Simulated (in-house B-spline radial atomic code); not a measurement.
# Ds⁺: binding energies from hole states

How tightly is each shell of Ds⁺ bound, and how much do the other electrons relax when one leaves?

Program: in-house B-spline radial atomic code version 1. Level of theory: Dirac-Hartree-Fock, average of configuration, Fermi nucleus, basis-set limit. These are calculated values, not measurements, unless marked.

## (1) Starting point

```
element       : darmstadtium (Z = 110)
charge        : +1
electrons     : 109
configuration : [Rn] 5f14 6d7 7s2
Hamiltonian   : Dirac-Coulomb
nucleus       : Fermi, rms radius 6.052 fm
```

The outer shells:

[Rn] 5f14 6d7 7s2
```
[Rn] core
5f [↑↓][↑↓][↑↓][↑↓][↑↓][↑↓][↑↓]
6d [↑↓][↑↓][↑ ][↑ ][↑ ]
7s [↑↓]
```

The boxes draw the filling by Hund's rule, which heavy ions in jj coupling don't follow; these runs average over all states of the configuration.

The configuration is taken from the isoelectronic series, and need not be the lowest at this charge.

Input settings:

```ini
Z = 110
electrons = 109.0
configuration = [Rn] 5f14 6d7 7s2
hamiltonian = dirac
method = hf
spin_polarised = False
nucleus = fermi
rms_radius = 6.0522139476378785
mass_number = 282
atomic_mass = 282.166174
speed_of_light = 137.035999084
```

The reference is known from an earlier run: -45036.010363 hartree in all. Up to eight levels, counted from the top:

```
orbital  occupation  energy (eV)  <r> (bohr)
  6s1/2           2      -148.11      0.9868
  6p1/2           2      -108.14       1.059
  5f5/2           6      -84.854      0.7420
  5f7/2           8      -79.250      0.7598
  6p3/2           4      -68.656       1.296
  6d3/2         2.8      -23.072       1.712
  6d5/2         4.2      -20.511       1.835
  7s1/2           2      -19.799       2.499
```

## (2) The 5f5/2 hole

In configurations, a minus sign after the shell means j = l − 1/2 and a plus sign j = l + 1/2; the count of electrons follows.

Changes to the settings of step 1:

```diff
@@ -1,4 +1,4 @@
 Z = 110
-electrons = 109.0
-configuration = [Rn] 5f14 6d7 7s2
+electrons = 108.0
+configuration = 1s2 2s2 2p6 3s2 3p6 3d10 4s2 4p6 4d10 4f14 5s2 5p6 5d10 5f-5 5f+8 6s2 6p6 6d7 7s2
 hamiltonian = dirac
```

From the run's result record (rounded, not every field):

```text
{
  "status": "converged",
  "iterations": 10,
  "energy [hartree]": {"total": -45033.143582, "kinetic": 62921.5234394, "nuclear": -123362.245959, "coulomb": 16056.7768324, "exact_exchange": -649.197894738},
  "breit [hartree]": {"gaunt": 82.56673, "retardation": -8.405708, "frequency_dependence": -2.35322},
  "qed [hartree]": {"self_energy": 78.64062, "uehling": -27.08003, "wichmann_kroll": 1.693744},
  "recoil [hartree]": 0.04331734,
  "total_with_corrections [hartree]": -44908.0381215,
  "orbitals [hartree, bohr; first row names the columns]": [
    ["name", "occ", "eps", "<r>"],
    ["1s1/2", 2.0, -6734.8533, 0.010168],
    ["2s1/2", 2.0, -1365.3869, 0.041708],
    ["2p1/2", 2.0, -1326.5542, 0.032588],
    ["2p3/2", 4.0, -966.75757, 0.045581],
    ["3s1/2", 2.0, -368.55064, 0.11023],
    ["3p1/2", 2.0, -350.13751, 0.10218],
    ["3p3/2", 4.0, -262.91373, 0.12526],
    ["3d3/2", 4.0, -234.62597, 0.10701],
    ["3d5/2", 6.0, -219.47512, 0.11336],
    ["4s1/2", 2.0, -106.86573, 0.23679],
    ["4p1/2", 2.0, -97.951513, 0.23262],
    ["4p3/2", 4.0, -73.057554, 0.27414],
    ["4d3/2", 4.0, -59.236226, 0.26597],
    ["4d5/2", 6.0, -55.119347, 0.27732],
    ["4f5/2", 6.0, -36.973052, 0.2573],
    ["4f7/2", 8.0, -35.806103, 0.26228],
    ["5s1/2", 2.0, -28.698019, 0.47316],
    ["5p1/2", 2.0, -24.685905, 0.48223],
    ["5p3/2", 4.0, -17.751647, 0.5635],
    ["5d3/2", 4.0, -11.797892, 0.59931],
    ["5d5/2", 6.0, -10.846549, 0.6246],
    ["5f5/2", 5.0, -3.8127276, 0.73228],
    ["5f7/2", 8.0, -3.6225013, 0.74885],
    ["6s1/2", 2.0, -6.0745189, 0.97717],
    ["6p1/2", 2.0, -4.5730662, 1.0465],
    ["6p3/2", 4.0, -3.0798724, 1.269],
    ["6d3/2", 2.8, -1.3241772, 1.6155],
    ["6d5/2", 4.2, -1.2199161, 1.7119],
    ["7s1/2", 2.0, -1.1059747, 2.3291]
  ],
  "sum_r [bohr^k]": {"-1": 1122.215, "1": 56.24719, "2": 64.22247},
  "energy_minus_base [hartree]": 2.86678072,
  "energy_minus_base_with_corrections [hartree]": 2.8765192
}
```

Run time: 3.2 s. Hardware: 1 thread, shared host.

energy_minus_base is the energy less that of the reference run.

Radial density 4πr²n(r) and radial functions P(r) = rR(r):

```
r (bohr)      4πr²n    5f7/2    6d5/2
 0.00141      91.44   0.0000   0.0000
 0.00223      133.3   0.0000   0.0001
 0.00352      174.5   0.0000   0.0005
 0.00555      195.9   0.0000   0.0016
 0.00875      183.4   0.0003   0.0054
  0.0138      164.3   0.0014   0.0168
  0.0218      194.3   0.0068   0.0472
  0.0344      220.5   0.0296   0.1116
  0.0542      183.7   0.1095   0.1969
  0.0855      223.0   0.3183   0.1905
   0.135      167.5   0.6349  -0.0621
   0.213      175.1   0.6469  -0.2947
   0.335      91.73  -0.1623   0.0780
   0.529      70.14  -1.1704   0.4341
   0.835      36.23  -1.1131  -0.2183
    1.32      14.94  -0.4389  -0.8590
    2.08      4.838  -0.0754  -0.6585
    3.28     0.6747  -0.0048  -0.2137
    5.17    0.01424  -0.0001  -0.0239
    8.15  1.233e-05   0.0000  -0.0005
```

Clear maxima of the radial density (full grid of the record): 0.0056, 0.034, 0.086, 0.21 bohr.

X-ray form factor of the spherical density:

```
sinθ/λ (1/Å)  f (electrons)
           0        108.000
         0.1        103.657
         0.2         94.011
         0.3         83.900
         0.4         75.071
         0.6         61.193
         0.8         51.125
           1         43.767
         1.4         33.937
         1.8         27.106
         2.5         18.619
           4         11.733
           6          7.169
```

## (3) The 5f7/2 hole

Input settings:

```ini
Z = 110
electrons = 108.0
configuration = 1s2 2s2 2p6 3s2 3p6 3d10 4s2 4p6 4d10 4f14 5s2 5p6 5d10 5f-6 5f+7 6s2 6p6 6d7 7s2
hamiltonian = dirac
method = hf
spin_polarised = False
nucleus = fermi
rms_radius = 6.0522139476378785
mass_number = 282
atomic_mass = 282.166174
speed_of_light = 137.035999084
```

From the record:

```text
{
  "status": "converged",
  "iterations": 10,
  "energy [hartree]": {"total": -45033.3408712, "kinetic": 62922.0486921, "nuclear": -123364.088694, "coulomb": 16057.9279516, "exact_exchange": -649.228821305},
  "breit [hartree]": {"gaunt": 82.57108, "retardation": -8.405669, "frequency_dependence": -2.353083},
  "qed [hartree]": {"self_energy": 78.63979, "uehling": -27.07998, "wichmann_kroll": 1.693741},
  "recoil [hartree]": 0.04331666,
  "total_with_corrections [hartree]": -44908.2316764,
  "orbitals [hartree, bohr; first row names the columns]": [
    ["name", "occ", "eps", "<r>"],
    ["1s1/2", 2.0, -6734.836, 0.010168],
    ["2s1/2", 2.0, -1365.3687, 0.041708],
    ["2p1/2", 2.0, -1326.5365, 0.032588],
    ["2p3/2", 4.0, -966.73892, 0.045581],
    ["3s1/2", 2.0, -368.53386, 0.11023],
    ["3p1/2", 2.0, -350.12916, 0.10219],
    ["3p3/2", 4.0, -262.89202, 0.12526],
    ["3d3/2", 4.0, -234.62673, 0.10702],
    ["3d5/2", 6.0, -219.44591, 0.11336],
    ["4s1/2", 2.0, -106.85201, 0.23679],
    ["4p1/2", 2.0, -97.942182, 0.23261],
    ["4p3/2", 4.0, -73.042858, 0.27413],
    ["4d3/2", 4.0, -59.228433, 0.26599],
    ["4d5/2", 6.0, -55.102399, 0.2773],
    ["4f5/2", 6.0, -36.981375, 0.25701],
    ["4f7/2", 8.0, -35.777007, 0.26256],
    ["5s1/2", 2.0, -28.688017, 0.47319],
    ["5p1/2", 2.0, -24.708295, 0.48247],
    ["5p3/2", 4.0, -17.724347, 0.56349],
    ["5d3/2", 4.0, -11.868603, 0.59965],
    ["5d5/2", 6.0, -10.787746, 0.62463],
    ["5f5/2", 6.0, -3.827653, 0.73247],
    ["5f7/2", 7.0, -3.6025313, 0.74932],
    ["6s1/2", 2.0, -6.0718399, 0.97738],
    ["6p1/2", 2.0, -4.5868278, 1.0457],
    ["6p3/2", 4.0, -3.0744984, 1.27],
    ["6d3/2", 2.8, -1.3308049, 1.6118],
    ["6d5/2", 4.2, -1.2158663, 1.7152],
    ["7s1/2", 2.0, -1.1060278, 2.3293]
  ],
  "sum_r [bohr^k]": {"-1": 1122.231, "1": 56.24439, "2": 64.23143},
  "energy_minus_base [hartree]": 2.66949151,
  "energy_minus_base_with_corrections [hartree]": 2.68296432
}
```

It took 3.1 s on 1 thread, shared host.

## (4) The 6s hole

Input settings:

```ini
Z = 110
electrons = 108.0
configuration = 1s2 2s2 2p6 3s2 3p6 3d10 4s2 4p6 4d10 4f14 5s2 5p6 5d10 5f14 6s1 6p6 6d7 7s2
hamiltonian = dirac
method = hf
spin_polarised = False
nucleus = fermi
rms_radius = 6.0522139476378785
mass_number = 282
atomic_mass = 282.166174
speed_of_light = 137.035999084
```

From the record:

```text
{
  "status": "converged",
  "iterations": 10,
  "energy [hartree]": {"total": -45030.7142811, "kinetic": 62911.0486464, "nuclear": -123361.359855, "coulomb": 16068.8802445, "exact_exchange": -649.283317067},
  "breit [hartree]": {"gaunt": 82.54481, "retardation": -8.402587, "frequency_dependence": -2.353262},
  "qed [hartree]": {"self_energy": 78.61289, "uehling": -27.07006, "wichmann_kroll": 1.693177},
  "recoil [hartree]": 0.04331427,
  "total_with_corrections [hartree]": -44905.6459979,
  "orbitals [hartree, bohr; first row names the columns]": [
    ["name", "occ", "eps", "<r>"],
    ["1s1/2", 2.0, -6734.7804, 0.010168],
    ["2s1/2", 2.0, -1365.2573, 0.041708],
    ["2p1/2", 2.0, -1326.4422, 0.032587],
    ["2p3/2", 4.0, -966.62819, 0.04558],
    ["3s1/2", 2.0, -368.38104, 0.11023],
    ["3p1/2", 2.0, -349.98238, 0.10218],
    ["3p3/2", 4.0, -262.74754, 0.12526],
    ["3d3/2", 4.0, -234.47775, 0.10702],
    ["3d5/2", 6.0, -219.30792, 0.11336],
    ["4s1/2", 2.0, -106.7009, 0.23683],
    ["4p1/2", 2.0, -97.798186, 0.23263],
    ["4p3/2", 4.0, -72.904179, 0.27415],
    ["4d3/2", 4.0, -59.089521, 0.26601],
    ["4d5/2", 6.0, -54.967987, 0.27734],
    ["4f5/2", 6.0, -36.837788, 0.25707],
    ["4f7/2", 8.0, -35.649681, 0.26235],
    ["5s1/2", 2.0, -28.550505, 0.47413],
    ["5p1/2", 2.0, -24.580814, 0.48282],
    ["5p3/2", 4.0, -17.632981, 0.56382],
    ["5d3/2", 4.0, -11.762908, 0.60052],
    ["5d5/2", 6.0, -10.740755, 0.62574],
    ["5f5/2", 6.0, -3.7474888, 0.73665],
    ["5f7/2", 8.0, -3.5393188, 0.75376],
    ["6s1/2", 1.0, -6.065249, 0.98771],
    ["6p1/2", 2.0, -4.4803078, 1.0526],
    ["6p3/2", 4.0, -3.013493, 1.2813],
    ["6d3/2", 2.8, -1.3206229, 1.6231],
    ["6d5/2", 4.2, -1.2134261, 1.7228],
    ["7s1/2", 2.0, -1.1000315, 2.3348]
  ],
  "sum_r [bohr^k]": {"-1": 1122.206, "1": 56.23399, "2": 64.45649},
  "energy_minus_base [hartree]": 5.29608164,
  "energy_minus_base_with_corrections [hartree]": 5.26864284
}
```

It took 3.1 s on 1 thread, shared host.

(Part 1 of 2 ends here.)
